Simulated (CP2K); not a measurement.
# AM1 run of C2H5BCl2N (SMILES [CH2]N(C)B(Cl)Cl)

Aim: the vertical ionisation energy of C2H5BCl2N at AM1, from 2 runs. 

Program for the calculation: CP2K 2026.2.

1 further run of the same task is left out (set aside as unsound or not needed).

## 1. The molecule

C2H5BCl2N has 11 atoms, charge 0, and is taken as a doublet. SMILES: `[CH2]N(C)B(Cl)Cl`. The shape comes from a force field and isn't a relaxed structure. This is one conformer, not always the lowest.

Bond lengths: C1–N2 1.459 Å, N2–C3 1.437 Å, N2–B4 1.523 Å, B4–Cl5 1.853 Å, B4–Cl6 1.878 Å, C1–H7 1.060 Å, C1–H8 1.133 Å, C3–H9 1.165 Å, C3–H10 1.125 Å, C3–H11 1.120 Å. Some angles: C1–N2–C3 107.4°, C1–N2–B4 113.8°, C3–N2–B4 107.4°, N2–B4–Cl5 119.8°, N2–B4–Cl6 121.2°, Cl5–B4–Cl6 118.3°, N2–C1–H7 113.1°, N2–C1–H8 106.0°, N2–C3–H9 114.2°, N2–C3–H10 112.9°.

## 2. Energy and forces at AM1

Input file molecule.xyz:

```xyz
11

C     -0.984300    -1.108100     0.127100
N     -0.008500    -0.191600    -0.452600
C      1.178600    -0.259400     0.354700
B     -0.464300     1.261700    -0.469800
Cl    -0.675800     2.141300    -2.086800
Cl    -1.076200     2.109000     1.090100
H     -0.634400    -2.106800     0.183300
H     -1.897400    -1.054300    -0.541000
H      1.009800     0.005900     1.476800
H      1.991000     0.431300    -0.003500
H      1.626800    -1.286100     0.342300
```

Input file molecule.inp:

```
&FORCE_EVAL
  METHOD QUICKSTEP
  &DFT
    MULTIPLICITY 2
    LSD T
    ! Quickstep
    &QS
      METHOD AM1
      EPS_DEFAULT 1.0E-10
      &SE
        &COULOMB
          CUTOFF [angstrom] 50
          RC_RANGE [angstrom] 0
        &END
        &EXCHANGE
          CUTOFF [angstrom] 50
          RC_RANGE [angstrom] 0
        &END
      &END
    &END
    &POISSON
      PERIODIC NONE
      POISSON_SOLVER ANALYTIC
    &END
    ! self-consistent field
    &SCF
      SCF_GUESS ATOMIC
      EPS_SCF 1.0E-06
      MAX_SCF 100
      ADDED_MOS 4
      &DIAGONALIZATION
        ALGORITHM STANDARD
      &END
      &MIXING
        METHOD DIRECT_P_MIXING
        ALPHA 0.4
      &END
    &END
    &PRINT
      &MOMENTS
        PERIODIC F
        REFERENCE COM
        MAX_MOMENT 1
      &END
      &MO ON
        ENERGIES T
        OCCUPATION_NUMBERS T
        NDIGITS 6
        &EACH
          QS_SCF 0
        &END
        ADD_LAST NUMERIC
      &END
      &HIRSHFELD OFF
      &END
    &END
  &END
  &SUBSYS
    ! box in angstrom
    &CELL
      ABC 15.9 16.2 15.6
      PERIODIC NONE
    &END
    &TOPOLOGY
      COORD_FILE_NAME molecule.xyz
      COORD_FILE_FORMAT XYZ
      &CENTER_COORDINATES
      &END
    &END
  &END
  &PRINT
    &FORCES ON
    &END
  &END
&END

&GLOBAL
  PROJECT_NAME molecule
  RUN_TYPE ENERGY_FORCE
  PRINT_LEVEL MEDIUM
&END
```

The run is started by

```console
$ OMP_NUM_THREADS=1 cp2k.psmp molecule.inp > molecule.out
```

Standard output:

```text
CP2K| version string:                                       CP2K version 2026.2
[...]
 GLOBAL| Method name                                                        CP2K
[...]
 GLOBAL| Run type                                                   ENERGY_FORCE
[...]
                             - Atoms:                                         11
[...]
                             - Spherical basis functions:                     29
[...]
 Number of electrons:                                                         18
[...]
     1 P_Mix/Diag. 0.40E+00    0.0     0.56167214       -42.1029895770 -4.21E+01
[...]
    22 DIIS/Diag.  0.15E-06    0.0     0.00000043       -49.5894359233 -1.70E-11
  *** SCF run converged in    22 steps ***
  Core-core repulsion energy [eV]:                           2708.13011341558695
  Core Hamiltonian energy [eV]:                             -2161.54397409289595
  Two-electron integral energy [eV]:                        -3791.96663092290009
  Electronic energy [eV]:                                   -4057.52728955434623
  Total energy [eV]:                                        -1349.39717613875905
  Atomic reference energy [eV]:                              1348.55225970750666
  Heat of formation [kcal/mol]:                               -19.48423732058303
[...]
 SE_DIPOLE| Moment [Debye]         -1.24932629       1.77663835      -0.44223421
 SE_DIPOLE| Derivative [a.u.]       0.00000000       0.00000000       0.00000000
 ENERGY| Total FORCE_EVAL ( QS ) energy [hartree]            -49.589435923291475
 FORCES| Atomic forces [hartree/bohr]
 FORCES|   Atom     x               y               z               |f|
 FORCES|      1  4.26453836E-03  4.96746126E-02 -8.99508920E-02   1.02844136E-01
 FORCES|      2 -4.03910421E-02  2.19604829E-02  4.86124298E-02   6.69093971E-02
 FORCES|      3  3.06095082E-02  6.31720813E-03  2.68617307E-02   4.12116693E-02
 FORCES|      4 -3.05244240E-02  2.00430697E-03 -6.64333112E-03   3.13032195E-02
 FORCES|      5  9.99187861E-03 -2.74219924E-02  5.59304385E-02   6.30873780E-02
 FORCES|      6  2.30621287E-02 -2.46211735E-02 -5.32698212E-02   6.30534520E-02
 FORCES|      7  1.21531430E-02 -2.54713112E-02  2.11422766E-02   3.52630463E-02
 FORCES|      8 -9.13082719E-04  3.71507091E-03  2.44939520E-02   2.47909088E-02
 FORCES|      9 -1.55238378E-04 -4.47385165E-03 -2.05488578E-02   2.10308108E-02
 FORCES|     10 -4.34611015E-03  1.60749282E-03 -3.97373372E-03   6.10436453E-03
 FORCES|     11 -3.75129954E-03 -3.29084568E-03 -2.65419173E-03   5.65213652E-03
 FORCES| Sum    -2.63677968E-16  4.64905892E-16 -3.78169718E-16
 FORCES| Total atomic force                                       6.54733453E-16
[...]
```

Wall time 1.4 s (1 thread of Intel Xeon Platinum 8259CL at 2.50GHz (Skylake/Cascade Lake), shared host); peak memory 0.19 GiB.

## 3. The singlet cation, same level

molecule.xyz is that of step 2.

Input file job.inp:

```
&GLOBAL
   PROJECT_NAME job
   RUN_TYPE ENERGY_FORCE
   PRINT_LEVEL MEDIUM
&END GLOBAL

&FORCE_EVAL
   METHOD QS
   &DFT
      CHARGE 1
      MULTIPLICITY 1
      ! Quickstep
      &QS
         METHOD AM1
         EPS_DEFAULT 1.0E-10
         &SE
            &COULOMB
               CUTOFF [angstrom] 50
               RC_RANGE [angstrom] 0
            &END COULOMB
            &EXCHANGE
               CUTOFF [angstrom] 50
               RC_RANGE [angstrom] 0
            &END EXCHANGE
         &END SE
      &END QS
      &POISSON
         PERIODIC NONE
         POISSON_SOLVER ANALYTIC
      &END POISSON
      &SCF
         SCF_GUESS ATOMIC
         EPS_SCF 1.0E-06
         MAX_SCF 100
         ADDED_MOS 4
         &DIAGONALIZATION
            ALGORITHM STANDARD
         &END DIAGONALIZATION
         &MIXING
            METHOD DIRECT_P_MIXING
            ALPHA 0.4
         &END MIXING
      &END SCF
      ! extra output
      &PRINT
         &MOMENTS
            PERIODIC F
            REFERENCE COM
            MAX_MOMENT 1
         &END MOMENTS
         &MO ON
            ENERGIES T
            OCCUPATION_NUMBERS T
            NDIGITS 6
            &EACH
               QS_SCF 0
            &END EACH
            ADD_LAST NUMERIC
         &END MO
         &HIRSHFELD OFF
         &END HIRSHFELD
      &END PRINT
   &END DFT
   &SUBSYS
      ! vacuum box
      &CELL
         ABC [angstrom] 15.9 16.2 15.6
         PERIODIC NONE
      &END CELL
      &TOPOLOGY
         COORD_FILE_NAME molecule.xyz
         COORD_FILE_FORMAT XYZ
         &CENTER_COORDINATES
         &END CENTER_COORDINATES
      &END TOPOLOGY
   &END SUBSYS
   &PRINT
      &FORCES ON
      &END FORCES
   &END PRINT
&END FORCE_EVAL
```

The run is started by

```console
$ OMP_NUM_THREADS=1 cp2k.psmp -i job.inp -o job.out
```

Standard output:

```text
CP2K| version string:                                       CP2K version 2026.2
[...]
 GLOBAL| Method name                                                        CP2K
[...]
 GLOBAL| Run type                                                   ENERGY_FORCE
[...]
                             - Atoms:                                         11
[...]
                             - Spherical basis functions:                     29
[...]
 Number of electrons:                                                         34
[...]
     1 P_Mix/Diag. 0.40E+00    0.0     0.76871276       -41.6119784627 -4.16E+01
[...]
    17 DIIS/Diag.  0.11E-06    0.0     0.00000030       -49.2611797189 -9.86E-12
  *** SCF run converged in    17 steps ***
  Core-core repulsion energy [eV]:                           2708.13011341558695
  Core Hamiltonian energy [eV]:                             -2120.79014556461016
  Two-electron integral energy [eV]:                        -3855.60967682010960
  Electronic energy [eV]:                                   -4048.59498397466541
  Total energy [eV]:                                        -1340.46487055907801
  Atomic reference energy [eV]:                              1348.55225970750666
  Heat of formation [kcal/mol]:                               186.49963906885475
[...]
 SE_DIPOLE| Moment [Debye]         -1.05639616       8.24334124      -1.81740922
 SE_DIPOLE| Derivative [a.u.]       0.00000000       0.00000000       0.00000000
 ENERGY| Total FORCE_EVAL ( QS ) energy [hartree]            -49.261179718947645
 FORCES| Atomic forces [hartree/bohr]
 FORCES|   Atom     x               y               z               |f|
 FORCES|      1  6.00868239E-02  7.68048423E-02 -1.60938426E-01   1.88177010E-01
 FORCES|      2 -9.58491292E-02 -2.49501425E-02  1.25508673E-01   1.59881181E-01
 FORCES|      3  4.18708635E-02 -2.09335231E-04  1.59317360E-02   4.47999246E-02
 FORCES|      4 -4.20334276E-02  5.32758583E-02 -2.64231140E-02   7.28238084E-02
 FORCES|      5  1.29321626E-02 -3.73617746E-02  6.55914044E-02   7.65857386E-02
 FORCES|      6  2.89828610E-02 -3.74792499E-02 -6.13063709E-02   7.74801363E-02
 FORCES|      7  1.21483697E-02 -3.38153427E-02  3.79681040E-02   5.22746325E-02
 FORCES|      8 -1.51426564E-02  8.22077259E-03  2.94223390E-02   3.40962634E-02
 FORCES|      9 -1.54301123E-03 -2.27995537E-03 -1.92303533E-02   1.94264142E-02
 FORCES|     10 -1.53241530E-03  3.08602606E-03 -4.66553348E-03   5.79991863E-03
 FORCES|     11  7.95591126E-05 -5.29169900E-03 -1.85845811E-03   5.60912422E-03
 FORCES| Sum     1.08246745E-15  4.09394740E-16  4.51028104E-17
 FORCES| Total atomic force                                       1.15817706E-15
[...]
```

Run time: 1.2 s. Hardware: 1 thread of Intel Xeon Platinum 8259CL at 2.50GHz (Skylake/Cascade Lake), shared host; peak memory 0.19 GiB.

## 4. Summary of results

At AM1:

| quantity | value |
| --- | --- |
| doublet C2H5BCl2N: total energy | -49.58944 Eh |
| doublet C2H5BCl2N: dipole moment | 2.22 D |
| doublet C2H5BCl2N: HOMO energy (highest over α and β) | -9.54 eV |
| doublet C2H5BCl2N: LUMO energy (lowest over α and β) | -1.14 eV |
| doublet C2H5BCl2N: heat of formation at this unrelaxed shape | -19.5 kcal/mol |
| doublet C2H5BCl2N: largest force on an atom | 5.288 eV/Å |
| singlet cation: total energy | -49.26118 Eh |
| singlet cation: HOMO energy | -16.35 eV |
| singlet cation: LUMO energy | -8.07 eV |
| singlet cation: HOMO–LUMO gap | 8.28 eV |
| singlet cation: heat of formation at this unrelaxed shape | 186.5 kcal/mol |
| singlet cation: largest force on an atom | 9.676 eV/Å |
| vertical ionisation energy (to the singlet cation) | 8.932 eV |

What this shows: Removing an electron at fixed nuclei costs 8.93 eV (862 kJ/mol). The largest force (doublet C2H5BCl2N) is 5.29 eV/Å: the shape isn't a stationary point for this species at this level. Only the singlet of the ionised species was computed; a triplet could lie lower.
